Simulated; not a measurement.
# LaF4: a trial structure relaxed, part 2 of 3

The task: take a trial cell of LaF4 to zero force and stress.

DFT PBE, scalar-relativistic, plane waves, PAW. The steps go on from the part before.

## 3. Coarse relaxation

File input.yaml:

```yaml
crystal:
  lattice:
    - [3.54918579, 0.0, 0.0]
    - [-1.7745929, 3.07368506, 0.0]
    - [0.0, 0.0, 7.24404719]
  atoms:
    - { symbol: La, position: [0.0, 0.0, 0.5] }
    - { symbol: F, position: [0.33333333, 0.66666667, 0.39276411] }
    - { symbol: F, position: [0.66666667, 0.33333333, 0.39276411] }
    - { symbol: F, position: [0.66666667, 0.33333333, 0.60723589] }
    - { symbol: F, position: [0.33333333, 0.66666667, 0.60723589] }
basis:
  ecutwfc: 420
kpoints:
  mp_grid: { grid: [6, 6, 4] }
hamiltonian:
  xc: pbe
scf:
  occupations: { method: gaussian, width: 0.1 }
  lower_state_search: "off"
output:
  forces: true
  stress: true
  eigenvalues: true
relax:
  adjacent_minimum: "off"
  f_tol: 0.04
  max_steps: 70
  cell: { stress_tol: 0.4 }
```

Command:

```sh
$ dft run input.yaml --threads 1 --pin off --max-ram 2560MiB --backend cpu --events-out ev --progress --plain --runs-dir out
```

The log of the run:

```text
Warning: RAYON_NUM_THREADS=1 ignored (pool sized by the plan → 1); use --threads N
Engine: dft, aarch64-unknown-linux-gnu
Pseudopotentials: kind: paw
Pseudopotential: La, paw, valence charge 11, recommended cutoff 420 eV (normal), La.paw
Pseudopotential: F, paw, valence charge 7, recommended cutoff 420 eV (normal), F.paw
Functional definition: PBE
  parameter kappa = 0.804
  parameter beta = 0.06672455060314922
  exchange = pbe_x(kappa = kappa, mu = beta*pi^2/3)
  correlation = pbe_c(beta = beta)
Crystal: 5 atoms, lattice volume = 79.026 Å³
Basis set: ecut = 420 eV, 1519 PW (Γ), exchange–correlation on 48×48×100 points (8 copies of the dense FFT grid, shifted against one another)
Bands: 25, of which v1, the nominal top of the filled ones, is band 20 counted from 1 (19 counted from 0)
Symmetry: 24 space group operations
Space group: P6/mmm (ITA 191), of the structure as read, at distance tolerance 4.3e-5 Å
k-points: 21 of 144
Non-local potential: La, projectors of the file, l = 0: 3, l = 1: 2, l = 2: 2, l = 3: 3
Non-local potential: F, projectors of the file, l = 0: 2, l = 1: 2, l = 2: 1
PAW form: soft (Blöchl's): semilocal exchange-correlation on the pseudo side does not see the compensation charge
PAW one-centre angular grid: La, 590 points (default); XC on 64 Gauss nodes
PAW one-centre angular grid: F, 110 points (default); XC on 64 Gauss nodes
Initial density: superposition of atomic densities (neutral atoms: chi_scale 0, normalization atom), corrected by the library's trained network
Initial wavefunctions: pseudopotential atomic-orbital guess
Functional: x = pbe(κ = 0.804, μ = 0.2195149727645171), c = pbe(β = 0.06672455060314922)
SCF iter   1: F=—  HF=-9474.393586 eV  |F-HF|=—  |Δ(HF+E_count)|=         —  Δρ=1.56e-2  dr2=6.52e-2  ethr=1.77e-3  ⟨swp⟩=7.2  Hψ=2681  notcnv=0
preconditioner: auto → LDOS  [insulator: Δε(μ)=0.209 eV  Ē_g=16.936 eV  σ=0.100 eV  W_gap=0.79  n_scr=22 (ndim 8)  ℏωp=26.1 eV  f_vac=0.455  D(μ)=1.86/eV (n_scr^D=10)  ε∞_Penn≈3.4  β→1.0]
SCF iter   2: F=—  HF=-9474.400171 eV  |F-HF|=—  |Δ(HF+E_count)|=   6.59e-3  Δρ=6.76e-3  dr2=2.15e-2  ethr=1.67e-4  ⟨swp⟩=3.0  Hψ=1238  notcnv=0  defer=21
SCF iter   3: F=—  HF=-9474.394560 eV  |F-HF|=—  |Δ(HF+E_count)|=   5.61e-3  Δρ=2.74e-3  dr2=4.11e-3  ethr=5.50e-5  ⟨swp⟩=3.0  Hψ=1020  notcnv=0  defer=21
SCF iter   4: F=—  HF=-9474.393230 eV  |F-HF|=—  |Δ(HF+E_count)|=   1.33e-3  Δρ=5.45e-4  dr2=1.41e-4  ethr=1.05e-5  ⟨swp⟩=2.5  Hψ=1040  notcnv=0  defer=21
SCF iter   5: F=—  HF=-9474.393216 eV  |F-HF|=—  |Δ(HF+E_count)|=   1.42e-5  Δρ=1.00e-4  dr2=5.82e-6  ethr=3.62e-7  ⟨swp⟩=2.1  Hψ=938  notcnv=0  defer=21
SCF iter   6: F=—  HF=-9474.390236 eV  |F-HF|=—  |Δ(HF+E_count)|=   2.98e-3  Δρ=4.00e-5  dr2=3.82e-7  ethr=1.49e-8  ⟨swp⟩=2.7  Hψ=1057  notcnv=0  defer=17
iter 7 did not close the SCF: its close was put off until two iterations running show no level that it waits for move by more than its bar (scf_convergence_deferred on its scf_iter line)
SCF iter   7: F=-9474.390236 eV  HF=-9474.390236 eV  |F-HF|=2.63e-8  |Δ(HF+E_count)|=   1.84e-7  Δρ=1.13e-5  dr2=1.89e-8  ethr=2.56e-10  ⟨swp⟩=10.9  Hψ=2865  notcnv=0
iter 8 did not close the SCF: its close was put off until two iterations running show no level that it waits for move by more than its bar (scf_convergence_deferred on its scf_iter line)
SCF iter   8: F=-9474.390236 eV  HF=-9474.390236 eV  |F-HF|=3.64e-11  |Δ(HF+E_count)|=   2.79e-8  Δρ=1.30e-6  dr2=3.63e-10  ethr=4.83e-11  ⟨swp⟩=2.7  Hψ=1984  notcnv=0
SCF iter   9: F=-9474.390236 eV  HF=-9474.390236 eV  |F-HF|=1.09e-11  |Δ(HF+E_count)|=  1.20e-10  Δρ=2.28e-7  dr2=1.33e-11  ethr=1.00e-12  ⟨swp⟩=1.0  Hψ=1413  notcnv=0
SCF 1 converged in 9 iterations: F = -9474.390236 eV  dr2 = 1.33e-11
relax step   1: F+E_penalty+E_count = -9474.39023618 eV  Δ(F+E_penalty+E_count) = +0.000e0 eV  max|allowed force component| = 1.571e1 eV/Å  Δτ_max = 0.0000 Å  P = +96.894 GPa  Ω = 79.026 Å³  (9 SCF iters, dr2 threshold 1.00e-7 eV, accepted)
Crystal: 5 atoms, lattice volume = 88.704 Å³
Basis set: ecut = 420 eV, 1765 PW (Γ), exchange–correlation on 48×48×100 points (8 copies of the dense FFT grid, shifted against one another)
Initial density: handed on by an earlier stage of this run
Initial wavefunctions: those handed on with the density
iter 1 solved again at ethr=2.22e-3 eV; its pass at ethr=3.10e-3 eV (dr2=8.65e-1 eV) is discarded
SCF iter   1: F=—  HF=-9483.226210 eV  |F-HF|=—  |Δ(HF+E_count)|=         —  Δρ=4.26e-2  dr2=8.67e-1  ethr=2.22e-3  ⟨swp⟩=1.0  Hψ=3817  notcnv=0
preconditioner: auto → LDOS  [insulator: Δε(μ)=0.169 eV  Ē_g=15.933 eV  σ=0.100 eV  W_gap=0.72  n_scr=22 (ndim 8)  ℏωp=24.6 eV  f_vac=0.452  D(μ)=2.85/eV (n_scr^D=22)  ε∞_Penn≈3.4  β→1.0]
SCF iter   2: F=—  HF=-9482.972949 eV  |F-HF|=—  |Δ(HF+E_count)|=   2.53e-1  Δρ=1.70e-2  dr2=2.00e-1  ethr=2.22e-3  ⟨swp⟩=4.7  Hψ=1572  notcnv=0  defer=10
SCF iter   3: F=—  HF=-9482.916191 eV  |F-HF|=—  |Δ(HF+E_count)|=   5.68e-2  Δρ=5.99e-3  dr2=2.06e-2  ethr=5.13e-4  ⟨swp⟩=3.7  Hψ=1360  notcnv=0  defer=13
SCF iter   4: F=—  HF=-9482.912648 eV  |F-HF|=—  |Δ(HF+E_count)|=   3.54e-3  Δρ=1.81e-3  dr2=2.08e-3  ethr=5.27e-5  ⟨swp⟩=2.7  Hψ=1112  notcnv=0  defer=21
SCF iter   5: F=—  HF=-9482.912361 eV  |F-HF|=—  |Δ(HF+E_count)|=   2.86e-4  Δρ=4.08e-4  dr2=1.04e-4  ethr=5.33e-6  ⟨swp⟩=2.1  Hψ=830  notcnv=0  defer=21
SCF iter   6: F=—  HF=-9482.910243 eV  |F-HF|=—  |Δ(HF+E_count)|=   2.12e-3  Δρ=8.28e-5  dr2=5.21e-6  ethr=2.67e-7  ⟨swp⟩=2.0  Hψ=911  notcnv=0  defer=20
iter 7 did not close the SCF: its close was put off until two iterations running show no level that it waits for move by more than its bar (scf_convergence_deferred on its scf_iter line)
SCF iter   7: F=-9482.910243 eV  HF=-9482.910244 eV  |F-HF|=4.65e-8  |Δ(HF+E_count)|=   5.06e-7  Δρ=1.28e-5  dr2=8.68e-8  ethr=1.28e-9  ⟨swp⟩=11.9  Hψ=3185  notcnv=0
iter 8 did not close the SCF: its close was put off until two iterations running show no level that it waits for move by more than its bar (scf_convergence_deferred on its scf_iter line)
SCF iter   8: F=-9482.910244 eV  HF=-9482.910244 eV  |F-HF|=2.56e-9  |Δ(HF+E_count)|=  1.51e-10  Δρ=2.78e-6  dr2=3.44e-9  ethr=2.23e-10  ⟨swp⟩=3.2  Hψ=2144  notcnv=0
SCF iter   9: F=-9482.910244 eV  HF=-9482.910244 eV  |F-HF|=3.06e-10  |Δ(HF+E_count)|=   1.02e-9  Δρ=8.71e-7  dr2=3.84e-10  ethr=8.83e-12  ⟨swp⟩=1.1  Hψ=1410  notcnv=0
SCF 2 converged in 9 iterations: F = -9482.910244 eV  dr2 = 3.84e-10
relax step   2: F+E_penalty+E_count = -9482.91024353 eV  Δ(F+E_penalty+E_count) = -8.520e0 eV  max|allowed force component| = 5.339e0 eV/Å  Δτ_max = 0.1161 Å  P = +39.875 GPa  Ω = 88.704 Å³  energy of the carried Pulay correction = -2.767e-2 eV  (9 SCF iters, dr2 threshold 5.00e-7 eV, accepted)
Crystal: 5 atoms, lattice volume = 101.205 Å³
Basis set: ecut = 420 eV, 1993 PW (Γ), exchange–correlation on 48×48×100 points (8 copies of the dense FFT grid, shifted against one another)
iter 1 solved again at ethr=9.75e-4 eV; its pass at ethr=3.10e-3 eV (dr2=3.80e-1 eV) is discarded
SCF iter   1: F=—  HF=-9485.388561 eV  |F-HF|=—  |Δ(HF+E_count)|=         —  Δρ=2.02e-2  dr2=3.82e-1  ethr=9.75e-4  ⟨swp⟩=1.2  Hψ=3765  notcnv=0
preconditioner: auto → LDOS  [insulator: Δε(μ)=0.133 eV  Ē_g=14.855 eV  σ=0.100 eV  W_gap=0.52  n_scr=22 (ndim 8)  ℏωp=23.1 eV  f_vac=0.467  D(μ)=5.06/eV (n_scr^D=36)  ε∞_Penn≈3.4  β→1.0]
SCF iter   2: F=—  HF=-9485.248788 eV  |F-HF|=—  |Δ(HF+E_count)|=   1.40e-1  Δρ=9.83e-3  dr2=3.34e-2  ethr=9.75e-4  ⟨swp⟩=3.5  Hψ=1474  notcnv=0  defer=5
SCF iter   3: F=—  HF=-9485.257473 eV  |F-HF|=—  |Δ(HF+E_count)|=   8.68e-3  Δρ=1.82e-3  dr2=3.64e-3  ethr=8.57e-5  ⟨swp⟩=2.8  Hψ=1065  notcnv=0  defer=10
SCF iter   4: F=—  HF=-9485.259002 eV  |F-HF|=—  |Δ(HF+E_count)|=   1.53e-3  Δρ=7.38e-4  dr2=5.30e-4  ethr=9.33e-6  ⟨swp⟩=2.0  Hψ=982  notcnv=0  defer=11
SCF iter   5: F=—  HF=-9485.258859 eV  |F-HF|=—  |Δ(HF+E_count)|=   1.43e-4  Δρ=1.44e-4  dr2=2.30e-5  ethr=1.36e-6  ⟨swp⟩=2.3  Hψ=966  notcnv=0  defer=11
SCF iter   6: F=—  HF=-9485.256675 eV  |F-HF|=—  |Δ(HF+E_count)|=   2.18e-3  Δρ=3.82e-5  dr2=7.59e-7  ethr=5.89e-8  ⟨swp⟩=2.0  Hψ=924  notcnv=0  defer=11
iter 7 did not close the SCF: its close was put off until two iterations running show no level that it waits for move by more than its bar (scf_convergence_deferred on its scf_iter line)
SCF iter   7: F=-9485.256676 eV  HF=-9485.256675 eV  |F-HF|=2.76e-7  |Δ(HF+E_count)|=   6.15e-7  Δρ=8.00e-6  dr2=2.08e-8  ethr=1.28e-9  ⟨swp⟩=9.5  Hψ=2719  notcnv=0
iter 8 did not close the SCF: its close was put off until two iterations running show no level that it waits for move by more than its bar (scf_convergence_deferred on its scf_iter line)
SCF iter   8: F=-9485.256676 eV  HF=-9485.256676 eV  |F-HF|=4.32e-9  |Δ(HF+E_count)|=   2.84e-7  Δρ=1.52e-6  dr2=9.01e-10  ethr=5.34e-11  ⟨swp⟩=2.3  Hψ=1685  notcnv=0
SCF iter   9: F=-9485.256676 eV  HF=-9485.256676 eV  |F-HF|=4.73e-11  |Δ(HF+E_count)|=   4.66e-9  Δρ=2.34e-7  dr2=2.87e-11  ethr=2.31e-12  ⟨swp⟩=1.0  Hψ=1457  notcnv=0
the search or the solves at the SCF's close seem to have found levels that the self-consistency loop had missed (the run counts 1). By its estimate they hold under 1e-12 electrons; where the run keeps them, the occupations were computed again with them
SCF 3 converged in 9 iterations: F = -9485.256676 eV  dr2 = 2.87e-11
relax step   3: F+E_penalty+E_count = -9485.25667576 eV  Δ(F+E_penalty+E_count) = -2.346e0 eV  max|allowed force component| = 2.550e0 eV/Å  Δτ_max = 0.0264 Å  P = +12.744 GPa  Ω = 101.205 Å³  energy of the carried Pulay correction = -5.905e-2 eV  (9 SCF iters, dr2 threshold 5.00e-7 eV, accepted)
[... from here on, the SCF cycles and remarks between the steps are left out ...]
relax step   4: F+E_penalty+E_count = -9486.07919546 eV  Δ(F+E_penalty+E_count) = -8.225e-1 eV  max|allowed force component| = 1.354e0 eV/Å  Δτ_max = 0.1205 Å  P = +5.775 GPa  Ω = 98.876 Å³  energy of the carried Pulay correction = -5.354e-2 eV  (7 SCF iters, dr2 threshold 5.00e-7 eV, accepted)
relax step   5: F+E_penalty+E_count = -9486.55664807 eV  Δ(F+E_penalty+E_count) = -4.775e-1 eV  max|allowed force component| = 1.429e-1 eV/Å  Δτ_max = 0.1848 Å  P = +0.798 GPa  Ω = 95.449 Å³  energy of the carried Pulay correction = -4.516e-2 eV  (6 SCF iters, dr2 threshold 5.00e-7 eV, accepted)
relax step   6: F+E_penalty+E_count = -9486.61281483 eV  Δ(F+E_penalty+E_count) = -5.617e-2 eV  max|allowed force component| = 1.116e-1 eV/Å  Δτ_max = 0.0681 Å  P = +1.277 GPa  Ω = 90.872 Å³  energy of the carried Pulay correction = -3.344e-2 eV  (5 SCF iters, dr2 threshold 5.00e-7 eV, accepted)
relax step   7: F+E_penalty+E_count = -9486.64322911 eV  Δ(F+E_penalty+E_count) = -3.041e-2 eV  max|allowed force component| = 2.512e-2 eV/Å  Δτ_max = 0.0775 Å  P = -1.498 GPa  Ω = 88.151 Å³  energy of the carried Pulay correction = -2.618e-2 eV  (5 SCF iters, dr2 threshold 5.00e-7 eV, accepted)
relax step   8: F+E_penalty+E_count = -9486.66324622 eV  Δ(F+E_penalty+E_count) = -2.002e-2 eV  max|allowed force component| = 3.276e-2 eV/Å  Δτ_max = 0.0410 Å  P = -0.166 GPa  Ω = 84.706 Å³  energy of the carried Pulay correction = -1.664e-2 eV  (5 SCF iters, dr2 threshold 5.00e-7 eV, accepted)
relax step   9: F+E_penalty+E_count = -9486.66917643 eV  Δ(F+E_penalty+E_count) = -5.930e-3 eV  max|allowed force component| = 2.511e-2 eV/Å  Δτ_max = 0.0262 Å  P = +0.126 GPa  Ω = 83.145 Å³  energy of the carried Pulay correction = -1.218e-2 eV  (6 SCF iters, accepted)
relax step  10: F+E_penalty+E_count = -9486.85575009 eV  Δ(F+E_penalty+E_count) = -1.866e-1 eV  max|allowed force component| = 2.149e-2 eV/Å  Δτ_max = 0.0000 Å  P = +3.332 GPa  Ω = 83.145 Å³  stress off target by 4.81e0 GPa  SCF on the basis re-selected at this cell (its energy is not comparable with the rows above)  (5 SCF iters)
relax step  11: F+E_penalty+E_count = -9486.89093617 eV  Δ(F+E_penalty+E_count) = -3.519e-2 eV  max|allowed force component| = 6.855e-3 eV/Å  Δτ_max = 0.0207 Å  P = +1.532 GPa  Ω = 85.341 Å³  energy of the carried Pulay correction = -8.573e-3 eV  (5 SCF iters, dr2 threshold 5.00e-7 eV, accepted)
relax step  12: F+E_penalty+E_count = -9486.88034712 eV  Δ(F+E_penalty+E_count) = +1.059e-2 eV  max|allowed force component| = 1.447e-2 eV/Å  Δτ_max = 0.0510 Å  P = -0.021 GPa  Ω = 89.486 Å³  energy of the carried Pulay correction = -3.224e-2 eV  (5 SCF iters, dr2 threshold 5.00e-7 eV, accepted)
relax step  13: F+E_penalty+E_count = -9486.89072502 eV  Δ(F+E_penalty+E_count) = -1.038e-2 eV  max|allowed force component| = 1.086e-2 eV/Å  Δτ_max = 0.0212 Å  P = -0.019 GPa  Ω = 87.953 Å³  energy of the carried Pulay correction = -2.188e-2 eV  (6 SCF iters, accepted)
iter 1 solved again at ethr=2.92e-7 eV; its pass at ethr=3.10e-3 eV (dr2=1.14e-4 eV) is discarded
SCF iter   1: F=—  HF=-9486.915566 eV  |F-HF|=—  |Δ(HF+E_count)|=         —  Δρ=7.44e-4  dr2=7.14e-5  ethr=2.92e-7  ⟨swp⟩=3.5  Hψ=3793  notcnv=0
preconditioner: auto → LDOS  [metal: Δε(μ)=0.030 eV  Ē_g=12.186 eV  σ=0.100 eV  W_gap=0.17  n_scr=22 (ndim 8)  ℏωp=24.1 eV  f_vac=0.295  D(μ)=5.91/eV (n_scr^D=54)  β→1.0]
SCF iter   2: F=—  HF=-9486.915647 eV  |F-HF|=—  |Δ(HF+E_count)|=   8.12e-5  Δρ=3.09e-4  dr2=3.75e-5  ethr=1.83e-7  ⟨swp⟩=2.5  Hψ=941  notcnv=0
SCF iter   3: F=—  HF=-9486.915634 eV  |F-HF|=—  |Δ(HF+E_count)|=   1.32e-5  Δρ=2.92e-5  dr2=2.19e-7  ethr=9.62e-8  ⟨swp⟩=2.0  Hψ=916  notcnv=0
SCF iter   4: F=—  HF=-9486.915636 eV  |F-HF|=—  |Δ(HF+E_count)|=   2.47e-6  Δρ=6.55e-6  dr2=2.70e-8  ethr=5.61e-10  ⟨swp⟩=2.0  Hψ=938  notcnv=0
SCF iter   5: F=-9486.915636 eV  HF=-9486.915636 eV  |F-HF|=2.04e-10  |Δ(HF+E_count)|=  5.24e-10  Δρ=2.15e-6  dr2=1.28e-9  ethr=8.21e-12  ⟨swp⟩=3.4  Hψ=2292  notcnv=0
SCF 14 converged in 5 iterations: F = -9486.915636 eV  dr2 = 1.28e-9
relax step  14: F+E_penalty+E_count = -9486.91563642 eV  Δ(F+E_penalty+E_count) = -2.491e-2 eV  max|allowed force component| = 1.043e-2 eV/Å  Δτ_max = 0.0000 Å  P = +0.146 GPa  Ω = 87.953 Å³  stress off target by 2.22e-1 GPa  SCF on the basis re-selected at this cell (its energy is not comparable with the rows above)  (5 SCF iters)
basis re-selected at this cell: Δ(F+E_penalty+E_count) = -2.491e-2 eV, ΔP = +0.166 GPa vs the last step (what re-selecting the basis moved, of the pressure what is left beyond the Pulay correction that the steps carried, after the strain that the cell walked since its last selection, with what the two solves' SCF thresholds leave and, on support functions, any second-order correction that the steps lacked; it is no measure of the basis error at this ecutwfc). This SCF's stress stands 2.22e-1 GPa from its target on what of the cell is left free (relax.cell.stress_tol is 4.00e-1 GPa) and its largest allowed force component is 1.04e-2 eV/Å (relax.f_tol is 4.00e-2 eV/Å): within both
SCF converged after 5 iterations
Free energy (F): -9486.915636 eV
Harris-Foulkes:  -9486.915636 eV  (|F-HF|=2.04e-10)
Internal energy: -9486.886098 eV  (E = F + TS)
E sigma→0 (E₀):  -9486.900867 eV
Entropy (-TS):   -0.029539 eV (-5.908 meV/atom)
Fermi energy:    1.666512 eV
--- Per-component energies (eV) ---
  E_band       = -267.587926
  E_kinetic    = 1010.069777
  E_local      = -3804.363434  (includes V_loc(G=0)·N_el)
  E_nonlocal   = 389.964420
  E_hartree    = 1508.359196
  E_xc         = -456.586376
  E_vxc        = -553.947454  (∫ρ·V_xc dr)
  E_paw        = -6216.769150  (= ΣΔE_a)
  E_vpaw       = -326.039623  (= ΣTr[D̂ρ^β])
  E_aug_tail   = 0.008208  (compensation charges beyond the density's cutoff)
  E_ewald      = -1917.568739
  E_smearing   = -0.029539  (= −TS)
  E_closure    = -0.000000  (closes the sum)
  Σ components = -9486.915636   (vs F -9486.915636, Δ=0.00e0)
--- Forces (eV/Å), atoms counted from 1 ---
  atom   1  La     0.00000000     0.00000000     0.00000000
  atom   2  F      0.00000000    -0.00000000    -0.01042510
  atom   3  F     -0.00000000     0.00000000    -0.01042510
  atom   4  F      0.00000000     0.00000000     0.01042510
  atom   5  F      0.00000000    -0.00000000     0.01042510
  max |Σ_I F_I| component: 1.16e-17 eV/Å
--- Stress (GPa, compression-positive) ---
        0.108042       0.000000      -0.000000
        0.000000       0.108042      -0.000000
       -0.000000      -0.000000       0.222196
  P = ⅓ Tr σ = 0.1461 GPa (1.461 kbar)
--- Band table (eV; the first three rows and the last of 21) ---
  k-point 0: bands = ["-27.8883", "-19.0591", "-18.9268", "-17.9311", "-17.5421", "-11.2037", "-11.2037", "-11.0449", "-1.6753", "-1.6753", "-1.5172", "-0.8005", "-0.8005", "0.1151", "0.8319", "0.8544", "0.8544", "1.4802", "1.4802", "1.7580", "6.9271", "6.9271", "6.9711", "7.0735", "7.1560"]
  k-point 1: bands = ["-27.8883", "-19.0565", "-18.9298", "-17.9298", "-17.5434", "-11.2037", "-11.2037", "-11.0452", "-1.6710", "-1.6710", "-1.4551", "-0.8060", "-0.8060", "0.1349", "0.7261", "0.8504", "0.8504", "1.4835", "1.4835", "1.7320", "6.9278", "6.9278", "6.9691", "7.0735", "7.1572"]
  k-point 2: bands = ["-27.8882", "-19.0537", "-18.9329", "-17.9286", "-17.5448", "-11.2036", "-11.2036", "-11.0456", "-1.6668", "-1.6668", "-1.3859", "-0.8110", "-0.8110", "0.1562", "0.6165", "0.8471", "0.8471", "1.4870", "1.4870", "1.7052", "6.9284", "6.9284", "6.9672", "7.0735", "7.1585"]
  k-point 20: bands = ["-27.7567", "-18.7963", "-18.7963", "-18.2128", "-18.2128", "-11.4784", "-11.1717", "-11.1717", "-1.6848", "-0.7810", "-0.4855", "-0.4855", "-0.0366", "-0.0366", "0.4580", "0.4580", "1.1659", "1.1659", "1.5837", "1.9128", "6.8470", "6.8955", "6.8955", "6.9159", "6.9953"]
--- Relaxed structure (12 steps of the walk, 12 accepted, 2 SCFs on fresh bases) ---
  F+E_penalty+E_count = -9486.91563642 eV   max|allowed force component| = 1.043e-2 eV/Å   (the final SCF, on the basis selected at the relaxed cell)
  cell:  # Å, volume = 87.9527 Å³
    - [4.037978543181389, 3.2843137213459414e-9, 0.0]
    - [-2.0189892744349938, 3.4969919966894047, 0.0]
    - [0.0, 0.0, 6.228599641425495]
  atoms:
    - { symbol: La, position: [1.600199539771715e-35, -2.3840036634503176e-34, 0.5] }
    - { symbol: F, position: [0.3333333333333332, 0.6666666666666664, 0.3085464026417806] }
    - { symbol: F, position: [0.6666666666666666, 0.33333333333333326, 0.3085464026417806] }
    - { symbol: F, position: [0.6666666666666666, 0.33333333333333326, 0.6914535973582194] }
    - { symbol: F, position: [0.3333333333333332, 0.6666666666666664, 0.6914535973582194] }
```

Run time: 44 s. Hardware: 1 thread of Arm Neoverse V2, shared host; peak memory 0.37 GiB.

Relaxation path:

| step | energy from step 1 (eV/cell) | largest force component (eV/Å) | pressure (GPa) | volume (Å³) |
| --- | --- | --- | --- | --- |
| 1 | 0.0000 | 15.7132 | 96.89 | 79.03 |
| 2 | -8.5200 | 5.3390 | 39.88 | 88.70 |
| 3 | -10.8664 | 2.5495 | 12.74 | 101.20 |
| 4 | -11.6890 | 1.3540 | 5.77 | 98.88 |
| 5 | -12.1664 | 0.1429 | 0.80 | 95.45 |
| 6 | -12.2226 | 0.1116 | 1.28 | 90.87 |
| 7 | -12.2530 | 0.0251 | -1.50 | 88.15 |
| 8 | -12.2730 | 0.0328 | -0.17 | 84.71 |
| 9 | -12.2789 | 0.0251 | 0.13 | 83.15 |
| 10 | -12.4655 | 0.0215 | 3.33 | 83.15 |
| 11 | -12.5007 | 0.0069 | 1.53 | 85.34 |
| 12 | -12.4901 | 0.0145 | -0.02 | 89.49 |
| 13 | -12.5005 | 0.0109 | -0.02 | 87.95 |
| 14 | -12.5254 | 0.0104 | 0.15 | 87.95 |

Step 1 is the start. Steps 10, 14 each repeat the geometry before them on a plane-wave basis chosen anew, so the energy can jump there without any move. The walk judges its steps with a correction for the finite basis (Pulay term) that this column leaves out, so accepted steps can climb here and lower ones be refused.

|  | before | after | change |
| --- | --- | --- | --- |
| a (Å) | 3.549 | 4.038 | +13.8 % |
| b (Å) | 3.549 | 4.038 | +13.8 % |
| c (Å) | 7.244 | 6.229 | -14.0 % |
| volume (Å³/atom) | 15.81 | 17.59 | +11.3 % |
| shortest distance (Å) | 1.554 | 2.331 | +50.1 % |
| space group (0.01 Å) | P6/mmm | P6/mmm | same |

The end holds layers, chains or molecules that no bond joins, and this functional has no dispersion term, so the space between them comes out too large.

The run keeps the 24 symmetry operations of the start, so it could not have lowered the symmetry.

[end of part 2 of 3]
